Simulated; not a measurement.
# Cu2Te: the cost of one run

Method: DFT PBE, scalar-relativistic, plane waves, PAW.

### Step 1. The system as given

Symmetry: P-4m2, No. 115, tetragonal system. The conventional cell has a = 4.374 Å, b = 4.374 Å, c = 6.185 Å, α = 90.00°, β = 90.00°, γ = 90.00°. Around Cu (site symmetry 2mm) lie 2 Te at 2.68 Å. Te (site symmetry -4m2) has 4 Cu at 2.68 Å as nearest neighbours.

Structure file:

```cif
data_structure
_symmetry_space_group_name_H-M 'P 1'
_symmetry_Int_Tables_number 1
_cell_length_a 4.3738
_cell_length_b 4.3738
_cell_length_c 6.1855
_cell_angle_alpha 90.000
_cell_angle_beta 90.000
_cell_angle_gamma 90.000
_cell_volume 118.33
loop_
_atom_site_label
_atom_site_type_symbol
_atom_site_fract_x
_atom_site_fract_y
_atom_site_fract_z
_atom_site_occupancy
Cu1 Cu 0.50000 0.00000 0.75000 1
Cu2 Cu 0.00000 0.50000 0.25000 1
Te1 Te 0.00000 0.00000 0.00000 1
```

Recipe of the guess: ordered vacancies on the anion sites of zinc blende (P-4m2, No. 115). Lengths come from tabulated atomic sizes and are only a guess.

### Step 2. A first look at the guess

Contents of input.yaml:

```yaml
crystal:
  lattice:
    - [4.37380037, 0.0, 0.0]
    - [0.0, 4.37380037, 0.0]
    - [0.0, 0.0, 6.1854878]
  atoms:
    - { symbol: Cu, position: [0.5, 0.0, 0.75] }
    - { symbol: Cu, position: [0.0, 0.5, 0.25] }
    - { symbol: Te, position: [0.0, 0.0, 0.0] }
basis:
  ecutwfc: 420
kpoints:
  mp_grid: { grid: [4, 4, 4] }
hamiltonian:
  xc: pbe
scf:
  occupations: { method: gaussian, width: 0.1 }
  lower_state_search: "off"
output:
  forces: true
  stress: true
  eigenvalues: true
```

The run is started by

```bash
dft run input.yaml --threads 1 --pin off --max-ram 2048MiB --backend cpu --events-out ev --progress --plain --runs-dir out
```

**Question.** How long does this run take on 1 thread of Arm Neoverse V2, shared host, and how much memory does it need?

About 6 s, with a peak of 0.34 GiB.
